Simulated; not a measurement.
# CuRu4: from a guess to a relaxed structure

Where does this trial cell of CuRu4 go when cell and atoms are let free?

Method: DFT PBE, scalar-relativistic, plane waves, PAW.

## (1) The structure to begin with

The structure is cubic, space group Im-3m (No. 229). The conventional cell has a = 5.112 Å, b = 5.112 Å, c = 5.112 Å, α = 90.00°, β = 90.00°, γ = 90.00°. Cu (site symmetry m-3m) has 8 Ru at 2.21 Å as nearest neighbours. Around Ru (site symmetry -3m) lie 2 Cu at 2.21 Å.

As a file:

```cif
data_structure
_symmetry_space_group_name_H-M 'Im-3m'
_symmetry_Int_Tables_number 229
_cell_length_a 5.1121
_cell_length_b 5.1121
_cell_length_c 5.1121
_cell_angle_alpha 90.000
_cell_angle_beta 90.000
_cell_angle_gamma 90.000
_cell_volume 133.60
loop_
_atom_site_label
_atom_site_type_symbol
_atom_site_symmetry_multiplicity
_atom_site_Wyckoff_symbol
_atom_site_fract_x
_atom_site_fract_y
_atom_site_fract_z
_atom_site_occupancy
Cu1 Cu 2 a 0.00000 0.00000 0.00000 1
Ru1 Ru 8 c 0.25000 0.25000 0.75000 1
```

The cell is invented: species swapped into a database cell of Hg4Pt (Im-3m, No. 229), with Ru on the Hg sites and Cu on the Pt sites. The dimensions are guesses.

## (2) A first look at the guess

input.yaml

```yaml
crystal:
  lattice:
    - [-2.55604816, 2.55604816, 2.55604816]
    - [2.55604816, -2.55604816, 2.55604816]
    - [2.55604816, 2.55604816, -2.55604816]
  atoms:
    - { symbol: Cu, position: [0.0, 0.0, 0.0] }
    - { symbol: Ru, position: [0.0, 0.0, 0.5] }
    - { symbol: Ru, position: [0.5, 0.0, 0.0] }
    - { symbol: Ru, position: [0.0, 0.5, 0.0] }
    - { symbol: Ru, position: [0.5, 0.5, 0.5] }
basis:
  ecutwfc: 420
kpoints:
  mp_grid: { grid: [6, 6, 6] }
hamiltonian:
  xc: pbe
scf:
  occupations: { method: gaussian, width: 0.1 }
  lower_state_search: "off"
output:
  forces: true
  stress: true
  eigenvalues: true
```

Launch:

```console
> dft run input.yaml --threads 1 --pin off --max-ram 2048MiB --backend cpu --events-out ev --progress --plain --runs-dir out
```

What it wrote, cut to the lines that bear on the results:

```text
[...]
SCF converged after 7 iterations
Free energy (F): -30131.060581 eV
[...]
E sigma→0 (E₀):  -30131.042665 eV
Entropy (-TS):   -0.035832 eV (-7.166 meV/atom)
Fermi energy:    22.023944 eV
[...]
--- Forces (eV/Å), atoms counted from 1 ---
  atom   1  Cu     0.00000000    -0.00000000    -0.00000000
  atom   2  Ru     0.00000000     0.00000000    -0.00000000
  atom   3  Ru     0.00000000    -0.00000000     0.00000000
  atom   4  Ru     0.00000000     0.00000000    -0.00000000
  atom   5  Ru     0.00000000     0.00000000     0.00000000
[...]
--- Stress (GPa, compression-positive) ---
       55.184639       0.000000      -0.000000
        0.000000      55.184639       0.000000
        0.000000       0.000000      55.184639
  P = ⅓ Tr σ = 55.1846 GPa (551.846 kbar)
--- Band table (eV; the first three rows and the last of 16) ---
[...]
```

It took 1.6 s on 1 thread of Intel Xeon 6975P-C (Granite Rapids), shared host; peak memory 0.38 GiB.

The probe gives pressure 55.2 GPa, largest force 0.00 eV/Å, gap on this mesh none (metal). A cheap, loose relaxation comes first.

## (3) Rough relaxation on the coarse mesh

Changes to input.yaml since step 2:

```diff
@@ -24 +24,6 @@
   eigenvalues: true
+relax:
+  adjacent_minimum: "off"
+  f_tol: 0.04
+  max_steps: 70
+  cell: { stress_tol: 0.4 }
```

Launch:

```console
> dft run input.yaml --threads 1 --pin off --max-ram 2048MiB --backend cpu --events-out ev --progress --plain --runs-dir out
```

What it wrote:

```text
Warning: RAYON_NUM_THREADS=1 ignored (pool sized by the plan → 1); use --threads N
Engine: dft, x86_64-unknown-linux-gnu
Pseudopotentials: kind: paw
Pseudopotential: Cu, paw, valence charge 19, recommended cutoff 420 eV (normal), Cu.paw
Pseudopotential: Ru, paw, valence charge 16, recommended cutoff 420 eV (normal), Ru.paw
Functional definition: PBE
  parameter kappa = 0.804
  parameter beta = 0.06672455060314922
  exchange = pbe_x(kappa = kappa, mu = beta*pi^2/3)
  correlation = pbe_c(beta = beta)
Crystal: 5 atoms, lattice volume = 66.799 Å³
Basis set: ecut = 420 eV, 1289 PW (Γ), exchange–correlation on 60×60×60 points (8 copies of the dense FFT grid, shifted against one another)
Bands: 50, of which v1, the nominal top of the filled ones, is band 42 counted from 1 (41 counted from 0)
Symmetry: 48 space group operations
Space group: Im-3m (ITA 229), of the structure as read, at distance tolerance 4.1e-5 Å
k-points: 16 of 216
Non-local potential: Cu, projectors of the file, l = 0: 3, l = 1: 2, l = 2: 3, l = 3: 1
Non-local potential: Ru, projectors of the file, l = 0: 3, l = 1: 2, l = 2: 2, l = 3: 1
PAW form: soft (Blöchl's): semilocal exchange-correlation on the pseudo side does not see the compensation charge
PAW one-centre angular grid: Cu, 590 points (default); XC on 64 Gauss nodes
PAW one-centre angular grid: Ru, 590 points (default); XC on 64 Gauss nodes
Initial density: superposition of atomic densities (neutral atoms: chi_scale 0, normalization atom), corrected by the library's trained network
Initial wavefunctions: pseudopotential atomic-orbital guess
Functional: x = pbe(κ = 0.804, μ = 0.2195149727645171), c = pbe(β = 0.06672455060314922)
SCF iter   1: F=—  HF=-30131.060140 eV  |F-HF|=—  |Δ(HF+E_count)|=         —  Δρ=6.80e-3  dr2=8.81e-3  ethr=1.77e-3  ⟨swp⟩=5.2  Hψ=2703  notcnv=0
preconditioner: auto → Kerker (q_TF=auto, 2.829 Å⁻¹)  [metal: Δε(μ)=0.019 eV  Ē_g=6.149 eV  σ=0.100 eV  W_gap=0.11  n_scr=18 (ndim 8)  ℏωp=29.8 eV  f_vac=0.000  D(μ)=7.29/eV (n_scr^D=86)]
SCF iter   2: F=—  HF=-30131.060267 eV  |F-HF|=—  |Δ(HF+E_count)|=   1.26e-4  Δρ=3.61e-3  dr2=2.88e-3  ethr=1.06e-5  ⟨swp⟩=2.1  Hψ=1402  notcnv=0
SCF iter   3: F=—  HF=-30131.060704 eV  |F-HF|=—  |Δ(HF+E_count)|=   4.37e-4  Δρ=1.28e-3  dr2=7.49e-4  ethr=3.46e-6  ⟨swp⟩=2.0  Hψ=1369  notcnv=0
SCF iter   4: F=—  HF=-30131.060588 eV  |F-HF|=—  |Δ(HF+E_count)|=   1.15e-4  Δρ=3.68e-4  dr2=5.79e-5  ethr=9.02e-7  ⟨swp⟩=2.0  Hψ=1297  notcnv=0
SCF iter   5: F=—  HF=-30131.060582 eV  |F-HF|=—  |Δ(HF+E_count)|=   6.25e-6  Δρ=8.60e-5  dr2=4.87e-6  ethr=6.98e-8  ⟨swp⟩=2.1  Hψ=1119  notcnv=0
SCF iter   6: F=—  HF=-30131.060581 eV  |F-HF|=—  |Δ(HF+E_count)|=   6.51e-7  Δρ=2.80e-5  dr2=7.47e-7  ethr=5.87e-9  ⟨swp⟩=2.5  Hψ=1289  notcnv=0
SCF iter   7: F=-30131.060581 eV  HF=-30131.060581 eV  |F-HF|=2.27e-8  |Δ(HF+E_count)|=   1.33e-7  Δρ=7.72e-6  dr2=5.55e-8  ethr=1.20e-10  ⟨swp⟩=6.6  Hψ=3633  notcnv=0
SCF 1 converged in 7 iterations: F = -30131.060581 eV  dr2 = 5.55e-8
relax step   1: F+E_penalty+E_count = -30131.06058121 eV  Δ(F+E_penalty+E_count) = +0.000e0 eV  max|allowed force component| = 7.089e-29 eV/Å  Δτ_max = 0.0000 Å  P = +55.185 GPa  Ω = 66.799 Å³  (7 SCF iters, dr2 threshold 1.00e-7 eV, accepted)
Crystal: 5 atoms, lattice volume = 77.052 Å³
Basis set: ecut = 420 eV, 1505 PW (Γ), exchange–correlation on 60×60×60 points (8 copies of the dense FFT grid, shifted against one another)
Initial density: handed on by an earlier stage of this run
Initial wavefunctions: those handed on with the density
iter 1 solved again at ethr=1.95e-4 eV; its pass at ethr=3.10e-3 eV (dr2=1.62e-1 eV) is discarded
SCF iter   1: F=—  HF=-30132.965097 eV  |F-HF|=—  |Δ(HF+E_count)|=         —  Δρ=1.70e-2  dr2=1.63e-1  ethr=1.95e-4  ⟨swp⟩=1.8  Hψ=3807  notcnv=0
preconditioner: auto → Kerker (q_TF=auto, 2.762 Å⁻¹)  [metal: Δε(μ)=0.037 eV  Ē_g=5.200 eV  σ=0.100 eV  W_gap=0.20  n_scr=18 (ndim 8)  ℏωp=27.7 eV  f_vac=0.000  D(μ)=8.47/eV (n_scr^D=134)]
SCF iter   2: F=—  HF=-30132.944592 eV  |F-HF|=—  |Δ(HF+E_count)|=   2.05e-2  Δρ=5.00e-3  dr2=1.25e-2  ethr=1.95e-4  ⟨swp⟩=2.0  Hψ=1214  notcnv=0
SCF iter   3: F=—  HF=-30132.942547 eV  |F-HF|=—  |Δ(HF+E_count)|=   2.05e-3  Δρ=2.70e-3  dr2=4.27e-3  ethr=1.51e-5  ⟨swp⟩=2.0  Hψ=1354  notcnv=0
SCF iter   4: F=—  HF=-30132.943394 eV  |F-HF|=—  |Δ(HF+E_count)|=   8.47e-4  Δρ=1.27e-3  dr2=6.16e-4  ethr=5.14e-6  ⟨swp⟩=2.0  Hψ=1059  notcnv=0
SCF iter   5: F=—  HF=-30132.943542 eV  |F-HF|=—  |Δ(HF+E_count)|=   1.47e-4  Δρ=2.43e-4  dr2=2.55e-5  ethr=7.42e-7  ⟨swp⟩=2.0  Hψ=978  notcnv=0
SCF iter   6: F=—  HF=-30132.943558 eV  |F-HF|=—  |Δ(HF+E_count)|=   1.61e-5  Δρ=6.42e-5  dr2=2.56e-6  ethr=3.07e-8  ⟨swp⟩=2.2  Hψ=1162  notcnv=0
SCF iter   7: F=-30132.943558 eV  HF=-30132.943558 eV  |F-HF|=1.97e-8  |Δ(HF+E_count)|=   1.05e-7  Δρ=1.59e-5  dr2=2.34e-7  ethr=6.02e-10  ⟨swp⟩=6.4  Hψ=3334  notcnv=0
SCF 2 converged in 7 iterations: F = -30132.943558 eV  dr2 = 2.34e-7
relax step   2: F+E_penalty+E_count = -30132.94355803 eV  Δ(F+E_penalty+E_count) = -1.883e0 eV  max|allowed force component| = 2.067e-29 eV/Å  Δτ_max = 0.0000 Å  P = +9.380 GPa  Ω = 77.052 Å³  energy of the carried Pulay correction = -6.041e-3 eV  (7 SCF iters, dr2 threshold 5.00e-7 eV, accepted)
Crystal: 5 atoms, lattice volume = 79.549 Å³
iter 1 solved again at ethr=1.20e-5 eV; its pass at ethr=3.10e-3 eV (dr2=9.97e-3 eV) is discarded
SCF iter   1: F=—  HF=-30133.034068 eV  |F-HF|=—  |Δ(HF+E_count)|=         —  Δρ=4.31e-3  dr2=1.05e-2  ethr=1.20e-5  ⟨swp⟩=2.0  Hψ=3651  notcnv=0
preconditioner: auto → Kerker (q_TF=auto, 2.748 Å⁻¹)  [metal: Δε(μ)=0.030 eV  Ē_g=4.962 eV  σ=0.100 eV  W_gap=0.17  n_scr=18 (ndim 8)  ℏωp=27.3 eV  f_vac=0.000  D(μ)=8.78/eV (n_scr^D=134)]
SCF iter   2: F=—  HF=-30133.032435 eV  |F-HF|=—  |Δ(HF+E_count)|=   1.63e-3  Δρ=1.32e-3  dr2=1.11e-3  ethr=1.20e-5  ⟨swp⟩=2.0  Hψ=938  notcnv=0
SCF iter   3: F=—  HF=-30133.032186 eV  |F-HF|=—  |Δ(HF+E_count)|=   2.49e-4  Δρ=6.17e-4  dr2=2.21e-4  ethr=1.34e-6  ⟨swp⟩=2.0  Hψ=1129  notcnv=0
SCF iter   4: F=—  HF=-30133.032223 eV  |F-HF|=—  |Δ(HF+E_count)|=   3.69e-5  Δρ=2.55e-4  dr2=2.34e-5  ethr=2.66e-7  ⟨swp⟩=2.0  Hψ=1065  notcnv=0
SCF iter   5: F=—  HF=-30133.032233 eV  |F-HF|=—  |Δ(HF+E_count)|=   9.74e-6  Δρ=7.11e-5  dr2=3.30e-6  ethr=2.82e-8  ⟨swp⟩=2.0  Hψ=1287  notcnv=0
SCF iter   6: F=-30133.032233 eV  HF=-30133.032233 eV  |F-HF|=1.72e-8  |Δ(HF+E_count)|=   1.53e-7  Δρ=1.52e-5  dr2=2.04e-7  ethr=6.02e-10  ⟨swp⟩=4.7  Hψ=2868  notcnv=0
SCF 3 converged in 6 iterations: F = -30133.032233 eV  dr2 = 2.04e-7
relax step   3: F+E_penalty+E_count = -30133.03223264 eV  Δ(F+E_penalty+E_count) = -8.867e-2 eV  max|allowed force component| = 1.346e-29 eV/Å  Δτ_max = 0.0000 Å  P = +2.365 GPa  Ω = 79.549 Å³  energy of the carried Pulay correction = -7.385e-3 eV  (6 SCF iters, dr2 threshold 5.00e-7 eV, accepted)
[... 12 lines left out ...]
relax step   4: F+E_penalty+E_count = -30133.03863332 eV  Δ(F+E_penalty+E_count) = -6.401e-3 eV  max|allowed force component| = 1.750e-28 eV/Å  Δτ_max = 0.0000 Å  P = +0.159 GPa  Ω = 80.428 Å³  energy of the carried Pulay correction = -7.847e-3 eV  (6 SCF iters, dr2 threshold 5.00e-7 eV, accepted)
[... 12 lines left out ...]
relax step   5: F+E_penalty+E_count = -30133.05200712 eV  Δ(F+E_penalty+E_count) = -1.337e-2 eV  max|allowed force component| = 1.801e-28 eV/Å  Δτ_max = 0.0000 Å  P = +0.520 GPa  Ω = 80.428 Å³  stress off target by 5.20e-1 GPa  SCF on the basis re-selected at this cell (its energy is not comparable with the rows above)  (7 SCF iters)
[... 13 lines left out ...]
relax step   6: F+E_penalty+E_count = -30133.05227822 eV  Δ(F+E_penalty+E_count) = -2.711e-4 eV  max|allowed force component| = 8.415e-30 eV/Å  Δτ_max = 0.0000 Å  P = +0.034 GPa  Ω = 80.638 Å³  energy of the carried Pulay correction = -9.144e-5 eV  (6 SCF iters, dr2 threshold 5.00e-7 eV, accepted)
iter 1 solved again at ethr=1.26e-7 eV; its pass at ethr=3.10e-3 eV (dr2=1.04e-4 eV) is discarded
SCF iter   1: F=—  HF=-30133.052424 eV  |F-HF|=—  |Δ(HF+E_count)|=         —  Δρ=1.09e-5  dr2=1.73e-8  ethr=1.26e-7  ⟨swp⟩=3.4  Hψ=4706  notcnv=0
eigensolver tolerance schedule: the retry pair's looser diagonalisation over-reported the residual by 6040.01 of it (diagonalisation noise at 0.32 of the residual, at the tolerance the schedule requests for it); recorded, not acted on — ethr = c·dr2/N_el stays at c = 1.0e-1
preconditioner: auto → Kerker (q_TF=auto, 2.741 Å⁻¹)  [metal: Δε(μ)=0.023 eV  Ē_g=4.870 eV  σ=0.100 eV  W_gap=0.13  n_scr=18 (ndim 8)  ℏωp=27.1 eV  f_vac=0.000  D(μ)=8.89/eV (n_scr^D=134)]
SCF iter   2: F=—  HF=-30133.052421 eV  |F-HF|=—  |Δ(HF+E_count)|=   3.17e-6  Δρ=6.23e-6  dr2=8.70e-9  ethr=2.08e-11  ⟨swp⟩=3.0  Hψ=1985  notcnv=0
iter 3 did not close the SCF: its close was put off for the readings that it lacked (scf_convergence_deferred on its scf_iter line)
SCF iter   3: F=-30133.052421 eV  HF=-30133.052421 eV  |F-HF|=2.95e-10  |Δ(HF+E_count)|=   1.43e-9  Δρ=1.65e-6  dr2=7.95e-10  ethr=1.05e-11  ⟨swp⟩=2.1  Hψ=1447  notcnv=0
iter 4 did not close the SCF: its close was put off for the readings that it lacked (scf_convergence_deferred on its scf_iter line)
SCF iter   4: F=-30133.052421 eV  HF=-30133.052421 eV  |F-HF|=1.93e-10  |Δ(HF+E_count)|=  6.55e-11  Δρ=4.06e-7  dr2=1.46e-10  ethr=1.00e-12  ⟨swp⟩=2.0  Hψ=1436  notcnv=0
iter 5 did not close the SCF: its close was put off for the readings that it lacked (scf_convergence_deferred on its scf_iter line)
SCF iter   5: F=-30133.052421 eV  HF=-30133.052421 eV  |F-HF|=1.46e-11  |Δ(HF+E_count)|=  1.09e-11  Δρ=2.28e-7  dr2=3.09e-11  ethr=1.00e-12  ⟨swp⟩=1.4  Hψ=822  notcnv=0
SCF iter   6: F=-30133.052421 eV  HF=-30133.052421 eV  |F-HF|=7.28e-12  |Δ(HF+E_count)|=  7.28e-12  Δρ=9.19e-8  dr2=5.45e-12  ethr=1.00e-12  ⟨swp⟩=1.1  Hψ=1674  notcnv=0
SCF 7 converged in 6 iterations: F = -30133.052421 eV  dr2 = 5.45e-12
relax step   7: F+E_penalty+E_count = -30133.05242073 eV  Δ(F+E_penalty+E_count) = -1.425e-4 eV  max|allowed force component| = 2.353e-29 eV/Å  Δτ_max = 0.0000 Å  P = +0.029 GPa  Ω = 80.638 Å³  stress off target by 2.92e-2 GPa  SCF on the basis re-selected at this cell (its energy is not comparable with the rows above)  (6 SCF iters)
basis re-selected at this cell: Δ(F+E_penalty+E_count) = -1.425e-4 eV, ΔP = -0.005 GPa vs the last step (what re-selecting the basis moved, of the pressure what is left beyond the Pulay correction that the steps carried, after the strain that the cell walked since its last selection, with what the two solves' SCF thresholds leave and, on support functions, any second-order correction that the steps lacked; it is no measure of the basis error at this ecutwfc). This SCF's stress stands 2.92e-2 GPa from its target on what of the cell is left free (relax.cell.stress_tol is 4.00e-1 GPa) and its largest allowed force component is 2.35e-29 eV/Å (relax.f_tol is 4.00e-2 eV/Å): within both
SCF converged after 6 iterations
Free energy (F): -30133.052421 eV
Harris-Foulkes:  -30133.052421 eV  (|F-HF|=7.28e-12)
Internal energy: -30133.007959 eV  (E = F + TS)
E sigma→0 (E₀):  -30133.030190 eV
Entropy (-TS):   -0.044461 eV (-8.892 meV/atom)
Fermi energy:    17.322497 eV
--- Per-component energies (eV) ---
  E_band       = -938.276438
  E_kinetic    = 2354.065917
  E_local      = -11716.329488  (includes V_loc(G=0)·N_el)
  E_nonlocal   = 1763.169963
  E_hartree    = 4526.929429
  E_xc         = -846.684697
  E_vxc        = -1065.444235  (∫ρ·V_xc dr)
  E_paw        = -15500.566659  (= ΣΔE_a)
  E_vpaw       = -1327.596752  (= ΣTr[D̂ρ^β])
  E_aug_tail   = -0.000500  (compensation charges beyond the density's cutoff)
  E_ewald      = -10713.591926
  E_smearing   = -0.044461  (= −TS)
  E_closure    = 0.000000  (closes the sum)
  Σ components = -30133.052421   (vs F -30133.052421, Δ=0.00e0)
--- Forces (eV/Å), atoms counted from 1 ---
  atom   1  Cu    -0.00000000     0.00000000    -0.00000000
  atom   2  Ru     0.00000000    -0.00000000    -0.00000000
  atom   3  Ru     0.00000000    -0.00000000    -0.00000000
  atom   4  Ru     0.00000000    -0.00000000     0.00000000
  atom   5  Ru     0.00000000    -0.00000000     0.00000000
  max |Σ_I F_I| component: 6.93e-29 eV/Å
--- Stress (GPa, compression-positive) ---
        0.029198      -0.000000      -0.000000
        0.000000       0.029198      -0.000000
        0.000000      -0.000000       0.029198
  P = ⅓ Tr σ = 0.0292 GPa (0.292 kbar)
--- Band table (eV; the first three rows and the last of 16) ---
  k-point 0: bands = ["-96.4460", "-55.2136", "-55.1141", "-55.1141", "-55.1141", "-53.8111", "-53.8111", "-53.8111", "-25.4802", "-25.4802", "-25.4802", "-25.3089", "-25.3089", "-25.3089", "-25.0047", "-24.9296", "-24.9296", "-24.9296", "-24.7972", "-24.7972", "9.5918", "11.4742", "11.4742", "11.8158", "11.8158", "11.8158", "12.4003", "13.3119", "13.3119", "14.9901", "14.9901", "14.9901", "15.3131", "15.3131", "16.9154", "16.9154", "16.9154", "17.6712", "17.6712", "17.6712", "18.5348", "18.5348", "18.5348", "19.6216", "19.6216", "19.6216", "19.8672", "19.8672", "19.8672", "22.1727"]
  k-point 1: bands = ["-96.4460", "-55.2079", "-55.1218", "-55.1153", "-55.1142", "-53.8111", "-53.8098", "-53.8086", "-25.4722", "-25.4688", "-25.4466", "-25.2952", "-25.2939", "-25.2745", "-25.0319", "-24.9603", "-24.9577", "-24.9230", "-24.8313", "-24.8113", "9.9025", "11.6415", "11.6657", "11.8918", "11.9052", "12.0132", "12.6534", "13.4910", "13.5132", "14.8357", "15.0719", "15.1863", "15.2093", "15.2727", "16.5251", "16.5684", "16.8371", "16.9854", "17.3078", "17.5496", "18.0271", "18.1291", "18.2699", "18.4343", "18.8159", "19.0098", "19.5239", "20.8018", "21.1994", "21.8940"]
  k-point 2: bands = ["-96.4460", "-55.1919", "-55.1419", "-55.1177", "-55.1143", "-53.8111", "-53.8072", "-53.8037", "-25.4583", "-25.4492", "-25.3552", "-25.2490", "-25.2435", "-25.1807", "-25.1127", "-25.0385", "-25.0312", "-24.9247", "-24.9044", "-24.8429", "10.6243", "12.0031", "12.0894", "12.1781", "12.2413", "12.5483", "13.3175", "13.9907", "14.0011", "14.3221", "14.8198", "15.0913", "15.2832", "15.3546", "15.7887", "15.8627", "15.9893", "16.5082", "16.8231", "17.0883", "17.1403", "17.3770", "17.6967", "17.9209", "17.9328", "17.9597", "18.4979", "21.4373", "22.2295", "22.2412"]
  k-point 15: bands = ["-96.4460", "-55.1717", "-55.1717", "-55.1717", "-55.0658", "-53.8012", "-53.8012", "-53.8012", "-25.6105", "-25.3675", "-25.3675", "-25.3617", "-25.3617", "-25.3617", "-24.9513", "-24.9513", "-24.9513", "-24.8374", "-24.8374", "-24.8374", "12.6179", "12.6179", "12.6179", "13.1939", "13.1939", "13.2916", "13.2916", "13.2916", "13.7856", "13.7856", "13.7856", "13.9794", "13.9794", "13.9794", "14.4702", "16.1406", "16.1406", "16.1406", "16.5761", "16.5761", "16.5761", "17.7736", "17.7736", "18.0088", "18.5252", "18.5252", "19.7419", "19.7419", "22.2369", "22.2369"]
--- Relaxed structure (5 steps of the walk, 5 accepted, 2 SCFs on fresh bases) ---
  F+E_penalty+E_count = -30133.05242073 eV   max|allowed force component| = 2.353e-29 eV/Å   (the final SCF, on the basis selected at the relaxed cell)
  cell:  # Å, volume = 80.6376 Å³
    - [-2.721609323237567, 2.721609323237567, 2.721609323237567]
    - [2.721609323237567, -2.721609323237567, 2.721609323237567]
    - [2.721609323237567, 2.721609323237567, -2.721609323237567]
  atoms:
    - { symbol: Cu, position: [1.0423133379989672e-34, -3.585306722875828e-34, -4.753199981115602e-34] }
    - { symbol: Ru, position: [0.0, 0.0, 0.5] }
    - { symbol: Ru, position: [0.5, 0.0, 0.0] }
    - { symbol: Ru, position: [0.0, 0.5, 0.0] }
    - { symbol: Ru, position: [0.5, 0.5, 0.5] }
```

Wall time 12 s (1 thread of Intel Xeon 6975P-C (Granite Rapids), shared host); peak memory 0.43 GiB.

Step by step:

```csv
step,energy from step 1 (eV/cell),largest force component (eV/Å),pressure (GPa),volume (Å³)
1,0.0000,0.0000,55.18,66.80
2,-1.8830,0.0000,9.38,77.05
3,-1.9717,0.0000,2.36,79.55
4,-1.9781,0.0000,0.16,80.43
5,-1.9914,0.0000,0.52,80.43
6,-1.9917,0.0000,0.03,80.64
7,-1.9918,0.0000,0.03,80.64
```

Step 1 is the start. Steps 5, 7 each repeat the geometry before them on a plane-wave basis chosen anew, so the energy can jump there without any move.

Lengths and angles in the start's conventional setting:

|  | before | after | change |
| --- | --- | --- | --- |
| a (Å) | 5.112 | 5.443 | +6.5 % |
| b (Å) | 5.112 | 5.443 | +6.5 % |
| c (Å) | 5.112 | 5.443 | +6.5 % |
| volume (Å³/atom) | 13.36 | 16.13 | +20.7 % |
| shortest distance (Å) | 2.214 | 2.357 | +6.5 % |
| space group (0.01 Å) | Im-3m | Im-3m | same |

Forces and stress were held to the start's 48 operations: a distortion of lower symmetry was not tested.

(Continued in part 2 of 2.)
